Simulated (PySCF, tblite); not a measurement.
# C4H10BP: geometry, infrared bands and NMR shifts

What infrared bands and NMR shifts should C4H10BP (`[BH3-][P+](C)(C)C#C`) show?

The runs use tblite 0.8.0 and PySCF 2.14.0, with density-fitted response routines of our own; the level of theory stands in each step. All values are computed, except where a source is named. Atoms are numbered from 0 throughout.

### 1 The molecule as given

16 atoms, charge 0, multiplicity 1; geometry from: force field or distance geometry start.

Bonds of the start (Å): B0–P1 1.88, P1–C2 1.77, P1–C3 1.83, P1–C4 1.77, C4–C5 1.22, B0–H6 1.18, B0–H7 1.21, B0–H8 1.21, C2–H9 1.09, C2–H10 1.13, C2–H11 1.13, C3–H12 1.12, C3–H13 1.09, C3–H14 1.11, C5–H15 1.07.

### 2 Geometry optimisation with GFN2-xTB

What the job is given:

```
{"job": {"kind": "relax", "xc": "GFN2-xTB", "basis": "xTB"}, "charge": 0, "multiplicity": 1}
B     -0.230200     1.826600    -0.440700
P     -0.020400    -0.006600    -0.076300
C     -0.519800    -1.122000    -1.359900
C     -1.075700    -0.336800     1.380400
C      1.665400    -0.345800     0.355000
C      2.822700    -0.577700     0.652600
H     -0.849300     2.061300    -1.423200
H     -0.668400     2.362700     0.548500
H      0.886600     2.258900    -0.580800
H      0.298600    -1.721300    -1.757500
H     -1.094800    -0.573400    -2.162000
H     -1.275700    -1.857300    -0.945400
H     -1.430600    -1.388600     1.264700
H     -1.900300     0.378300     1.304500
H     -0.456700    -0.187100     2.287300
H      3.841000    -0.762300     0.941500
```

The run is started by

```console
$ OMP_NUM_THREADS=1 python probes_run.py task.json out
```

The driver reads the jobs from task.json and runs them one after another.

What it wrote:

```text
step      E/eV     max force
  0    -471.19302    2.680
  1    -471.38859    1.977
  2    -471.38308    4.532
  3    -471.51352    0.713
  4    -471.55652    0.922
  5    -471.59900    0.785
  6    -471.61141    0.339
  7    -471.62233    0.311
  8    -471.63563    0.638
  9    -471.64756    0.577
 10    -471.65520    0.232
 11    -471.65932    0.154
 12    -471.66233    0.255
 13    -471.66546    0.240
 14    -471.66918    0.193
 15    -471.67337    0.193
 16    -471.67731    0.191
 17    -471.68096    0.198
 18    -471.68497    0.189
 19    -471.68995    0.242
 20    -471.69606    0.259
 21    -471.70270    0.206
 22    -471.70912    0.174
 23    -471.71523    0.213
 24    -471.72158    0.219
 25    -471.72733    0.250
 26    -471.73109    0.207
 27    -471.73377    0.151
 28    -471.73637    0.159
 29    -471.73905    0.241
 30    -471.74171    0.239
 31    -471.74395    0.248
 32    -471.74486    0.255
 33    -471.74762    0.173
 34    -471.75044    0.118
 35    -471.75613    0.158
 36    -471.76151    0.197
 37    -471.76913    0.271
 38    -471.77590    0.301
 39    -471.78691    0.244
 40    -471.79457    0.209
 41    -471.80289    0.193
 42    -471.80463    0.427
 43    -471.81347    0.178
 44    -471.81720    0.162
 45    -471.82378    0.237
 46    -471.82691    0.139
 47    -471.82864    0.102
 48    -471.83136    0.093
 49    -471.83216    0.078
 50    -471.83385    0.077
 51    -471.83515    0.083
 52    -471.83658    0.111
 53    -471.83820    0.131
 54    -471.84063    0.133
 55    -471.84351    0.133
 56    -471.84620    0.110
 57    -471.84800    0.124
 58    -471.84911    0.110
 59    -471.85052    0.102
 60    -471.85250    0.082
 61    -471.85442    0.059
 62    -471.85646    0.066
 63    -471.85746    0.076
 64    -471.85838    0.083
 65    -471.85915    0.080
 66    -471.85984    0.069
 67    -471.86040    0.058
 68    -471.86098    0.058
 69    -471.86166    0.059
 70    -471.86228    0.050
 71    -471.86276    0.050
 72    -471.86320    0.059
 73    -471.86370    0.062
 74    -471.86428    0.049
 75    -471.86485    0.052
 76    -471.86547    0.070
 77    -471.86618    0.063
 78    -471.86692    0.055
 79    -471.86752    0.061
 80    -471.86787    0.051
 81    -471.86809    0.054
 82    -471.86836    0.062
 83    -471.86874    0.062
 84    -471.86916    0.051
 85    -471.86952    0.039
 86    -471.86987    0.050
 87    -471.87022    0.058
 88    -471.87065    0.053
 89    -471.87115    0.055
 90    -471.87161    0.050
 91    -471.87192    0.047
 92    -471.87217    0.033
 93    -471.87237    0.038
 94    -471.87258    0.036
 95    -471.87283    0.041
 96    -471.87309    0.040
 97    -471.87323    0.022
 98    -471.87332    0.028
 99    -471.87340    0.023
100    -471.87357    0.035
101    -471.87381    0.047
102    -471.87406    0.038
103    -471.87423    0.029
104    -471.87436    0.026
105    -471.87451    0.037
106    -471.87472    0.058
107    -471.87493    0.046
108    -471.87506    0.019
109    -471.87512    0.015
110    -471.87514    0.014
111    -471.87517    0.013
112    -471.87521    0.009
```

The steps of the relaxation: (not every step is listed) (the energy doesn't fall at every step)

| step | energy from step 0 (eV) | largest force (eV/Å) |
| --- | --- | --- |
| 0 | 0.0000 | 2.6798 |
| 1 | -0.1956 | 1.9769 |
| 2 | -0.1901 | 4.5319 |
| 3 | -0.3205 | 0.7132 |
| 4 | -0.3635 | 0.9221 |
| 5 | -0.4060 | 0.7848 |
| 6 | -0.4184 | 0.3388 |
| 7 | -0.4293 | 0.3113 |
| 8 | -0.4426 | 0.6382 |
| 17 | -0.4879 | 0.1983 |
| 26 | -0.5381 | 0.2069 |
| 35 | -0.5631 | 0.1580 |
| 44 | -0.6242 | 0.1619 |
| 53 | -0.6452 | 0.1308 |
| 62 | -0.6634 | 0.0663 |
| 71 | -0.6697 | 0.0502 |
| 80 | -0.6748 | 0.0506 |
| 89 | -0.6781 | 0.0547 |
| 98 | -0.6803 | 0.0278 |
| 107 | -0.6819 | 0.0457 |
| 108 | -0.6820 | 0.0186 |
| 109 | -0.6821 | 0.0150 |
| 110 | -0.6821 | 0.0145 |
| 111 | -0.6822 | 0.0128 |
| 112 | -0.6822 | 0.0088 |

Close pairs (by a distance rule), those that changed most:

| bond | before (Å) | after (Å) | change (Å) |
| --- | --- | --- | --- |
| P1–C2 | 1.772 | 1.837 | +0.064 |
| C2–H11 | 1.133 | 1.089 | -0.044 |
| B0–P1 | 1.881 | 1.921 | +0.040 |
| C2–H10 | 1.129 | 1.089 | -0.040 |
| C3–H12 | 1.116 | 1.089 | -0.028 |
| C5–H15 | 1.074 | 1.052 | -0.023 |
| C3–H14 | 1.108 | 1.088 | -0.020 |
| B0–H7 | 1.207 | 1.191 | -0.017 |

The end geometry stands in the next job.

### 3 Infrared spectrum with GFN2-xTB

What the job is given:

```
{"job": {"kind": "ir", "xc": "GFN2-xTB", "basis": "xTB"}, "charge": 0, "multiplicity": 1}
B     -0.113129     2.009814    -0.515997
P     -0.028257     0.150262    -0.041813
C     -0.448674    -1.044740    -1.371673
C     -1.121140    -0.389709     1.332559
C      1.527993    -0.480351     0.496139
C      2.634487    -0.799473     0.841736
H     -1.256911     2.158091    -0.829144
H      0.193579     2.611073     0.464990
H      0.648313     2.148963    -1.421065
H      0.252292    -0.912996    -2.193990
H     -1.451944    -0.819646    -1.730499
H     -0.403711    -2.071979    -1.014050
H     -1.020146    -1.455593     1.528991
H     -2.150801    -0.158694     1.063884
H     -0.860245     0.172639     2.227031
H      3.590693    -1.108716     1.151489
```

What it wrote:

```text
mode    cm-1     km/mol
  1     102.7      5.05
  2     120.5      0.03
  3     131.0      1.26
  4     143.5      1.70
  5     153.0      0.68
  6     173.3      0.00
  7     185.3      0.42
  8     239.8      0.05
  9     334.3      6.98
 10     334.9      4.83
 11     518.4      3.19
 12     649.9     19.19
 13     669.0     15.29
 14     677.8     19.15
 15     717.7     23.92
 16     729.5     18.28
 17     757.5     20.98
 18     764.3     17.52
 19     832.7     62.57
 20     854.4      0.47
 21     897.9     93.02
 22     918.9    126.03
 23    1084.3    197.68
 24    1203.0     36.31
 25    1210.2     42.24
 26    1310.3      4.50
 27    1313.4      2.01
 28    1422.8      2.42
 29    1431.5      1.30
 30    1435.4      3.30
 31    1443.2      6.10
 32    2199.1      6.39
 33    2403.4    186.07
 34    2443.4    195.31
 35    2449.4    133.66
 36    2999.5      1.45
 37    3002.3      6.75
 38    3007.3      0.80
 39    3010.7     20.84
 40    3016.0      6.56
 41    3018.4      9.51
 42    3364.1      3.82
```

The strongest bands and the atoms that carry them (share of the mass-weighted mode):

| cm⁻¹ | km/mol | atoms |
| --- | --- | --- |
| 833 | 62.6 | P1 17 %, H9 16 %, H14 16 %, H13 10 % |
| 898 | 93.0 | H10 19 %, H13 19 %, P1 15 % |
| 919 | 126.0 | H11 18 %, H12 17 %, H14 14 %, H9 14 % |
| 1084 | 197.7 | H6 28 %, H8 28 %, H7 28 %, B0 16 % |
| 1210 | 42.2 | H8 43 %, H7 41 %, H6 11 % |
| 2403 | 186.1 | H6 91 % |
| 2443 | 195.3 | H8 55 %, H7 35 % |
| 2449 | 133.7 | H7 58 %, H8 37 % |

### 4 Nuclear shieldings: PBE0/pcSseg-1

Same as in step 3 but for these lines:

```diff
@@ -1,2 +1,2 @@
-{"job": {"kind": "ir", "xc": "GFN2-xTB", "basis": "xTB"}, "charge": 0, "multiplicity": 1}
+{"job": {"kind": "nmr", "xc": "PBE0", "basis": "pcSseg-1"}, "charge": 0, "multiplicity": 1}
 B     -0.113129     2.009814    -0.515997
```

Level: GIAO PBE0/pcSseg-1 NMR shielding, non-relativistic, gas phase.

What it wrote:

```text
coarse grid: 13256 points
cycle   1  E = -524.0552631588  dE =  5.152e-01  |g| = 5.299e-01  |ddm| = 3.500e+00
cycle   2  E = -524.0707319488  dE = -1.547e-02  |g| = 4.827e-01  |ddm| = 1.279e+00
cycle   3  E = -524.1367614639  dE = -6.603e-02  |g| = 2.691e-02  |ddm| = 5.850e-01
cycle   4  E = -524.1368807804  dE = -1.193e-04  |g| = 1.483e-02  |ddm| = 4.680e-02
cycle   5  E = -524.1369264458  dE = -4.567e-05  |g| = 6.986e-03  |ddm| = 1.827e-02
cycle   6  E = -524.1369379056  dE = -1.146e-05  |g| = 2.058e-03  |ddm| = 6.463e-03
cycle   7  E = -524.1369389869  dE = -1.081e-06  |g| = 3.136e-04  |ddm| = 1.980e-03
final grid: 121688 points
cycle   8  E = -524.1746278584  dE = -3.815e-05  |g| = 7.524e-03  |ddm| = 3.701e-02
cycle   9  E = -524.1746282836  dE = -4.252e-07  |g| = 7.597e-03  |ddm| = 1.233e-02
cycle  10  E = -524.1746426458  dE = -1.436e-05  |g| = 6.444e-04  |ddm| = 5.918e-03
cycle  11  E = -524.1746427468  dE = -1.009e-07  |g| = 2.710e-04  |ddm| = 8.434e-04
cycle  12  E = -524.1746427596  dE = -1.287e-08  |g| = 1.545e-04  |ddm| = 3.000e-04
cycle  13  E = -524.1746427658  dE = -6.177e-09  |g| = 1.312e-05  |ddm| = 1.282e-04
cycle  14  E = -524.1746427658  dE = -4.161e-11  |g| = 4.962e-06  |ddm| = 2.425e-05
converged SCF energy = -524.1746427658

GIAO shielding tensors (ppm)
atom      isotropic    diamagn.    paramagn.     s11        s22        s33       span
  0 B      146.224     187.978     -41.753    139.763    141.955    156.955     17.193
  1 P      346.522     965.713    -619.191    292.450    343.363    403.753    111.302
  2 C      167.932     253.545     -85.613    156.794    159.456    187.546     30.752
  3 C      168.017     253.515     -85.498    156.818    159.600    187.631     30.813
  4 C      101.482     271.412    -169.931      0.827      5.139    298.479    297.652
  5 C       84.285     260.060    -175.775      9.649     12.191    231.015    221.367
  6 H       31.037      28.865       2.172     27.795     29.493     35.824      8.029
  7 H       30.702      28.416       2.286     27.452     29.260     35.393      7.941
  8 H       30.701      28.426       2.275     27.456     29.264     35.383      7.926
  9 H       30.014      29.961       0.053     25.976     27.595     36.470     10.494
 10 H       30.448      30.367       0.081     26.339     27.810     37.194     10.854
 11 H       30.203      30.501      -0.297     25.997     28.178     36.436     10.439
 12 H       30.209      30.484      -0.275     25.996     28.180     36.450     10.454
 13 H       30.460      30.365       0.095     26.361     27.812     37.208     10.847
 14 H       30.016      29.938       0.078     25.959     27.602     36.487     10.528
 15 H       29.306      34.174      -4.868     24.476     24.532     38.909     14.434
```

Run time: 18 s. Hardware: 1 thread of Arm Neoverse V1, shared host; peak memory 0.73 GiB.

The references, computed at this level on geometries of the same kind, shield at (ppm): ¹H TMS 31.72, ¹³C TMS 186.9, ³¹P H3PO4 318.4, ¹¹B BF3·OEt2 100.1. Their shielding less the atom's gives the shift. The references are single molecules in the gas phase, so shifts against H2O, NH3, PH3, H3PO4 or CFCl3 are not on the usual liquid scales and can be off by tens of ppm. Atoms listed in one row are averaged.

| atoms | environment | σ (ppm) | δ (ppm) | δ scaled to CDCl3 |
| --- | --- | --- | --- | --- |
| C5 | terminal alkyne carbon | 84.3 | 102.6 | 98.3 |
| C4 | alkyne carbon | 101.5 | 85.4 | 81.5 |
| C2, C3 | methyl carbon bonded to P | 168.0 | 19.0 | 16.6 |
| H15 | hydrogen on a terminal alkyne carbon | 29.31 | 2.41 | 2.38 |
| H9, H10, H11, H12, H13, H14 | hydrogen on a methyl carbon bonded to P | 30.23 | 1.49 | 1.51 |
| H6, H7, H8 | hydrogen on a boron bonded to P | 30.81 | 0.90 | – |
| B0 | boron bonded to P, 3 H | 146.2 | -46.2 | – |
| P1 | phosphorus bonded to 3 C, B | 346.5 | -28.1 | – |

The scaled column applies a straight-line fit of computed shieldings to shifts measured in CDCl3 (root-mean-square error 0.16 ppm for H, 1.9 ppm for C).

Charges from the same density, by scheme (e):

| atoms | Mulliken | IAO | Hirshfeld | ESP fit |
| --- | --- | --- | --- | --- |
| B0 | -0.14 | -0.67 | -0.16 | -0.28 |
| P1 | 0.33 | 1.10 | 0.41 | 0.82 |
| C2, C3 | -0.42 | -0.62 | -0.14 | -0.66 |
| C4 | 0.03 | -0.29 | -0.09 | -0.19 |
| C5 | -0.33 | -0.17 | -0.07 | -0.30 |

Mayer bond orders: B0–P1 0.84, P1–C2 1.01, P1–C3 1.01, P1–C4 0.84, C4–C5 2.59.

### 5 Summary of results

```
                                                               quantity                  value
                              strongest single infrared mode (GFN2-xTB)  1084 cm⁻¹, 198 km/mol
                                           zero-point energy (GFN2-xTB)          76.7 kcal/mol
¹³C shifts against TMS (PBE0/pcSseg-1, means over atoms taken as alike)  102.6, 85.4, 19.0 ppm
 ¹H shifts against TMS (PBE0/pcSseg-1, means over atoms taken as alike)   2.41, 1.49, 0.90 ppm
                            ¹¹B shifts against BF3·OEt2 (PBE0/pcSseg-1)              -46.2 ppm
                               ³¹P shifts against H3PO4 (PBE0/pcSseg-1)              -28.1 ppm
```

**Reading.** The optimisation took 112 steps and gained 0.682 eV; among the close pairs (by a distance rule), P1–C2 changed most, from 1.772 to 1.837 Å. All 42 modes are real, so the xTB geometry is a minimum. The strongest single mode, at 1084 cm⁻¹, moves mainly H6, H8 and H7. Unscaled tight-binding wavenumbers are off by several per cent, some by more. Its intensities can rank the bands wrongly. At PBE0/pcSseg-1: The largest span, 298 ppm, is at C4, where the paramagnetic term is -170 ppm.
